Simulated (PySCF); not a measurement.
# C4H9NO2: the cost of one run

The runs use PySCF 2.14.0, with density-fitted response routines of our own; the level of theory stands in each step. All values are computed, except where a source is named. Atoms count from 0, in the outputs and in this text.

## 1. The molecule as given

16 atoms, charge 0, multiplicity 1; geometry from: GFN2-xTB.

Bonds of the start (Å): C0–C1 1.52, C1–C2 1.53, C2–C3 1.53, C3–N4 1.47, N4–O5 1.21, N4–O6 1.21, C0–H7 1.09, C0–H8 1.09, C0–H9 1.09, C1–H10 1.09, C1–H11 1.09, C2–H12 1.09, C2–H13 1.09, C3–H14 1.09, C3–H15 1.09.

## 2. Optimising the geometry at PBE0-D3(BJ)/def2-SVP

The job: settings as JSON, then the geometry in Å.

```
{"job": {"xc": "PBE0", "basis": "def2-SVP", "d3": "d3bj", "grid": 1, "kind": "geom"}, "charge": 0, "multiplicity": 1}
C     -1.679432     0.525473     0.585133
C     -0.838790    -0.737736     0.434485
C      0.065304    -0.720971    -0.799790
C      1.060698     0.440088    -0.805495
N      1.937356     0.352512     0.376539
O      1.912545     1.273923     1.155954
O      2.620036    -0.636502     0.484681
H     -2.214939     0.742365    -0.336926
H     -1.063895     1.382771     0.845320
H     -2.408502     0.391674     1.379748
H     -0.232867    -0.878810     1.332015
H     -1.501617    -1.601438     0.351534
H      0.627203    -1.656005    -0.844442
H     -0.545808    -0.647230    -1.700925
H      0.558553     1.407156    -0.777836
H      1.696557     0.371675    -1.691404
```

Command:

```console
$ OMP_NUM_THREADS=1 python probes_run.py task.json out
```

This one command runs all jobs of the session in turn.

**Question.** How long does this first job take on 1 thread of Intel Xeon 6975P-C, shared host, and how much memory does it need?

About 57 s, with a peak of 0.63 GiB.
